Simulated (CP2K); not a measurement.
# PBE0/TZV2P-MOLOPT-PBE0-GTH (core potential) run of AlGeH4Cl (SMILES [Cl][AlH][GeH3])

Aim: the energy change on altering one bond length of AlGeH4Cl at PBE0/TZV2P-MOLOPT-PBE0-GTH (core potential), from 2 runs. 

Program for the calculation: CP2K 2026.2.

### Step 1. The structure to begin with

The species is AlGeH4Cl (7 atoms), meant as a singlet with charge 0. SMILES: `[Cl][AlH][GeH3]`. The coordinates come from a PBE0-D4/def2-TZVP relaxation.

Bond lengths: Cl1–Al2 2.102 Å, Al2–Ge3 2.467 Å, Al2–H4 1.580 Å, Ge3–H5 1.540 Å, Ge3–H6 1.540 Å, Ge3–H7 1.540 Å. Angles: Cl1–Al2–Ge3 116.8°, Cl1–Al2–H4 116.5°, Ge3–Al2–H4 126.7°, Al2–Ge3–H5 111.0°, Al2–Ge3–H6 111.0°, Al2–Ge3–H7 112.3°, H5–Ge3–H6 107.2°, H5–Ge3–H7 107.6°, H6–Ge3–H7 107.6°.

### Step 2. The energy at PBE0/TZV2P-MOLOPT-PBE0-GTH (core potential)

The input, mol.inp:

```
&GLOBAL
 PROJECT_NAME mol
 RUN_TYPE ENERGY
 PRINT_LEVEL MEDIUM
&END GLOBAL
&FORCE_EVAL
 METHOD QUICKSTEP
 &DFT
  BASIS_SET_FILE_NAME BASIS_MOLOPT_UZH
  BASIS_SET_FILE_NAME BASIS_ADMM_UZH
  POTENTIAL_FILE_NAME POTENTIAL_UZH
  CHARGE 0
  MULTIPLICITY 1
  &QS
   METHOD GPW
   EPS_DEFAULT 1.0E-10
  &END QS
  &MGRID
   CUTOFF 400
   REL_CUTOFF 50
   NGRIDS 4
  &END MGRID
  &POISSON
   PERIODIC NONE
   POISSON_SOLVER MULTIPOLE
  &END POISSON
  &SCF
   SCF_GUESS ATOMIC
   EPS_SCF 1.0E-06
   MAX_SCF 50
   &OT ON
    MINIMIZER DIIS
    PRECONDITIONER FULL_ALL
   &END OT
   &OUTER_SCF
    EPS_SCF 1.0E-06
    MAX_SCF 10
   &END OUTER_SCF
  &END SCF
  # functional
  &XC
   &XC_FUNCTIONAL
    &PBE
     SCALE_X 0.75
     SCALE_C 1.0
    &END PBE
   &END XC_FUNCTIONAL
   &HF
    FRACTION 0.25
    &SCREENING
     EPS_SCHWARZ 1.0E-09
     SCREEN_ON_INITIAL_P F
    &END SCREENING
    &INTERACTION_POTENTIAL
     POTENTIAL_TYPE COULOMB
    &END INTERACTION_POTENTIAL
    &MEMORY
     MAX_MEMORY 1050
    &END MEMORY
   &END HF
  &END XC
  &AUXILIARY_DENSITY_MATRIX_METHOD
   ADMM_TYPE ADMMS
   EXCH_CORRECTION_FUNC PBEX
  &END AUXILIARY_DENSITY_MATRIX_METHOD
  &PRINT
   &MOMENTS
    PERIODIC F
    REFERENCE COM
    MAX_MOMENT 1
   &END MOMENTS
   &MO_CUBES
    NLUMO 1
    NHOMO -1
    WRITE_CUBE F
   &END MO_CUBES
   &HIRSHFELD OFF
   &END HIRSHFELD
  &END PRINT
 &END DFT
 &SUBSYS
  &CELL
   ABC [angstrom] 11.5 11.6 9.4
   PERIODIC NONE
  &END CELL
  &COORD
   UNIT bohr
   Cl    -4.7229925    -2.8859897    -0.2398062
   Al    -0.8038895    -2.4844229     0.2730654
   Ge     0.9469418     1.8137591    -0.1763114
   H      0.7171511    -4.9737592     0.9070685
   H      0.4265112     2.8771080    -2.8344002
   H     -0.2721206     3.6403684     1.7325009
   H      3.8242388     1.8846239     0.2515225
  &END COORD
  &TOPOLOGY
   &CENTER_COORDINATES
   &END CENTER_COORDINATES
  &END TOPOLOGY
  &KIND Cl
   BASIS_SET ORB TZV2P-MOLOPT-PBE0-GTH-q7
   BASIS_SET AUX_FIT admm-tzp-q7
   POTENTIAL GTH-PBE0-q7
  &END KIND
  &KIND Al
   BASIS_SET ORB TZV2P-MOLOPT-PBE0-GTH-q3
   BASIS_SET AUX_FIT admm-tzp-q3
   POTENTIAL GTH-PBE0-q3
  &END KIND
  &KIND Ge
   BASIS_SET ORB TZV2P-MOLOPT-PBE0-GTH-q4
   BASIS_SET AUX_FIT admm-tzp-q4
   POTENTIAL GTH-PBE0-q4
  &END KIND
  &KIND H
   BASIS_SET ORB TZV2P-MOLOPT-PBE0-GTH-q1
   BASIS_SET AUX_FIT admm-tzp-q1
   POTENTIAL GTH-PBE0-q1
  &END KIND
 &END SUBSYS
&END FORCE_EVAL
```

Run with:

```sh
$ OMP_NUM_THREADS=1 cp2k.psmp -i mol.inp > mol.out 2>&1
```

The program printed:

```text
CP2K| version string:                                       CP2K version 2026.2
[...]
 GLOBAL| Method name                                                        CP2K
[...]
 GLOBAL| Run type                                                         ENERGY
[...]
 DFT| Spin restricted Kohn-Sham (RKS) calculation                            RKS
 DFT| Multiplicity                                                             1
[...]
 DFT| Charge                                                                   0
[...]
 FUNCTIONAL| PBE:
 QS| Method:                                                                 GPW
[...]
 QS| Density cutoff [a.u.]:                                                200.0
[...]
 QS| Relative density cutoff [a.u.]:                                        25.0
[...]
                             - Atoms:                                          7
[...]
                             - Spherical basis functions:                    143
[...]
 Number of electrons:                                                         18
[...]
     1 OT DIIS     0.15E+00    9.0     0.09719453       -22.4409939322 -2.24E+01
[...]
    15 OT DIIS     0.15E+00    6.7     0.00000078       -23.3551786170 -9.93E-11
  *** SCF run converged in    15 steps ***
[...]
  Overlap energy of the core charge distribution:               0.00000131631509
  Self energy of the core charge distribution:                -53.07228863838617
  Core Hamiltonian energy:                                     12.68667409984898
  Hartree energy:                                              23.24776763575251
  Exchange-correlation energy:                                 -4.79541042632059
  Hartree-Fock Exchange energy:                                -1.42192260418805
  Total energy:                                               -23.35517861697823
[...]
                     Mulliken Population Analysis
 #  Atom  Element  Kind  Atomic population                           Net charge
       1     Cl       1          7.393153                             -0.393153
       2     Al       2          2.289143                              0.710857
       3     Ge       3          4.227343                             -0.227343
       4     H        4          1.067500                             -0.067500
       5     H        4          1.007165                             -0.007165
       6     H        4          1.007009                             -0.007009
       7     H        4          1.008686                             -0.008686
 # Total charge                             18.000000                  0.000000
[...]
  Dipole moment [Debye]
    X=  0.1274526E+01 Y=  0.1549037E+00 Z=  0.1587997E+00  Total=      1.2936877
[...]
 WARNING : did not converge in ot_eigensolver
 number of iterations          299  exceeded maximum
 current gradient / target gradient   8.3203880754330710E-005  /    1.0000000000000001E-005
[...]
 HOMO - LUMO gap [eV] :    5.784082
 ENERGY| Total FORCE_EVAL ( QS ) energy [hartree]            -23.355178616978229
[...]
```

Wall time 2.1 min (1 thread of Intel Xeon at 2.70GHz, shared host); peak memory 1.2 GiB.

### Step 3. The distorted shape

The input, molecule.xyz:

```xyz
7

Cl    -2.638288    -1.868407    -0.091227
Al    -0.564388    -1.655907     0.180173
Ge     0.501100     0.959800    -0.093300
H      0.240512    -2.973207     0.515673
H      0.225700     1.522500    -1.499900
H     -0.144000     1.926400     0.916800
H      2.023700     0.997300     0.133100
```

The input, gas.inp:

```
&GLOBAL
    PROJECT gas
    RUN_TYPE ENERGY
    PRINT_LEVEL MEDIUM
&END
&FORCE_EVAL
    METHOD QUICKSTEP
    &DFT
        BASIS_SET_FILE_NAME BASIS_MOLOPT_UZH
        BASIS_SET_FILE_NAME BASIS_ADMM_UZH
        POTENTIAL_FILE_NAME POTENTIAL_UZH
        CHARGE 0
        MULTIPLICITY 1
        ! Quickstep
        &QS
            METHOD GPW
            EPS_DEFAULT 1.0E-10
        &END
        ! plane-wave cutoff in Ry
        &MGRID
            CUTOFF 400
            REL_CUTOFF 50
            NGRIDS 4
        &END
        ! isolated system
        &POISSON
            PERIODIC NONE
            POISSON_SOLVER MULTIPOLE
        &END
        ! self-consistent field
        &SCF
            SCF_GUESS ATOMIC
            EPS_SCF 1.0E-06
            MAX_SCF 40
            &OT ON
                MINIMIZER CG
                PRECONDITIONER FULL_ALL
            &END
            &OUTER_SCF
                EPS_SCF 1.0E-06
                MAX_SCF 8
            &END
        &END
        &XC
            &XC_FUNCTIONAL
                &PBE
                    SCALE_X 0.75
                    SCALE_C 1.0
                &END
            &END
            &HF
                FRACTION 0.25
                &SCREENING
                    EPS_SCHWARZ 1.0E-09
                    SCREEN_ON_INITIAL_P F
                &END
                &INTERACTION_POTENTIAL
                    POTENTIAL_TYPE COULOMB
                &END
                &MEMORY
                    MAX_MEMORY 1050
                &END
            &END
        &END
        &AUXILIARY_DENSITY_MATRIX_METHOD
            ADMM_TYPE ADMMS
            EXCH_CORRECTION_FUNC PBEX
        &END
        &PRINT
            &MOMENTS
                PERIODIC F
                REFERENCE COM
                MAX_MOMENT 1
            &END
            &MO_CUBES
                NLUMO 3
                NHOMO -1
                WRITE_CUBE F
            &END
            &HIRSHFELD OFF
            &END
        &END
    &END
    ! structure
    &SUBSYS
        ! vacuum box
        &CELL
            ABC [angstrom] 11.7 11.9 9.4
            PERIODIC NONE
        &END
        &TOPOLOGY
            COORD_FILE_NAME molecule.xyz
            COORD_FILE_FORMAT XYZ
            &CENTER_COORDINATES
            &END
        &END
        &KIND Cl
            BASIS_SET ORB TZV2P-MOLOPT-PBE0-GTH-q7
            BASIS_SET AUX_FIT admm-tzp-q7
            POTENTIAL GTH-PBE0-q7
        &END
        &KIND Al
            BASIS_SET ORB TZV2P-MOLOPT-PBE0-GTH-q3
            BASIS_SET AUX_FIT admm-tzp-q3
            POTENTIAL GTH-PBE0-q3
        &END
        &KIND Ge
            BASIS_SET ORB TZV2P-MOLOPT-PBE0-GTH-q4
            BASIS_SET AUX_FIT admm-tzp-q4
            POTENTIAL GTH-PBE0-q4
        &END
        &KIND H
            BASIS_SET ORB TZV2P-MOLOPT-PBE0-GTH-q1
            BASIS_SET AUX_FIT admm-tzp-q1
            POTENTIAL GTH-PBE0-q1
        &END
    &END
&END
```

Run with:

```sh
$ OMP_NUM_THREADS=1 cp2k.psmp -i gas.inp -o gas.out
```

The program printed, cut to the lines that bear on the results:

```text
CP2K| version string:                                       CP2K version 2026.2
[...]
 GLOBAL| Method name                                                        CP2K
[...]
 GLOBAL| Run type                                                         ENERGY
[...]
 DFT| Spin restricted Kohn-Sham (RKS) calculation                            RKS
 DFT| Multiplicity                                                             1
[...]
 DFT| Charge                                                                   0
[...]
 FUNCTIONAL| PBE:
 QS| Method:                                                                 GPW
[...]
 QS| Density cutoff [a.u.]:                                                200.0
[...]
 QS| Relative density cutoff [a.u.]:                                        25.0
[...]
                             - Atoms:                                          7
[...]
                             - Spherical basis functions:                    143
[...]
 Number of electrons:                                                         18
[...]
     1 OT CG       0.15E+00    9.1     0.09465155       -22.4639341230 -2.25E+01
[...]
    15 OT CG       0.16E+00    8.4     0.00000053       -23.3405117148 -1.40E-10
  *** SCF run converged in    15 steps ***
[...]
  Overlap energy of the core charge distribution:               0.00000131622009
  Self energy of the core charge distribution:                -53.07228863838617
  Core Hamiltonian energy:                                     12.57935524463939
  Hartree energy:                                              23.32576931430542
  Exchange-correlation energy:                                 -4.76253745712722
  Hartree-Fock Exchange energy:                                -1.41081149447314
  Total energy:                                               -23.34051171482163
[...]
                     Mulliken Population Analysis
 #  Atom  Element  Kind  Atomic population                           Net charge
       1     Cl       1          7.386188                             -0.386188
       2     Al       2          2.313834                              0.686166
       3     Ge       3          4.213599                             -0.213599
[...]
  Dipole moment [Debye]
    X=  0.1156049E+01 Y= -0.1219658E+00 Z=  0.1885845E+00  Total=      1.1776625
[...]
 HOMO - LUMO gap [eV] :    5.378169
 ENERGY| Total FORCE_EVAL ( QS ) energy [hartree]            -23.340511714821631
[...]
```

Run time: 2.8 min. Hardware: 1 thread of Intel Xeon at 2.70GHz, shared host; peak memory 1.2 GiB.

### Step 4. What came out

At PBE0/TZV2P-MOLOPT-PBE0-GTH (core potential):

| quantity | value |
| --- | --- |
| first shape: total energy | -23.35518 Eh |
| first shape: dipole moment | 1.29 D |
| first shape: HOMO energy | -7.76 eV |
| first shape: LUMO energy | -1.97 eV |
| first shape: HOMO–LUMO gap | 5.78 eV |
| distorted shape: total energy | -23.34051 Eh |
| distorted shape: dipole moment | 1.18 D |
| distorted shape: HOMO energy | -7.31 eV |
| distorted shape: LUMO energy | -1.93 eV |
| distorted shape: HOMO–LUMO gap | 5.38 eV |
| energy change with the Al2–Ge3 bond stretched from 2.467 to 2.838 Å | 0.399 eV |

What this shows: With the Al2–Ge3 bond stretched from 2.467 to 2.838 Å the energy rises by 0.40 eV (9.2 kcal/mol).
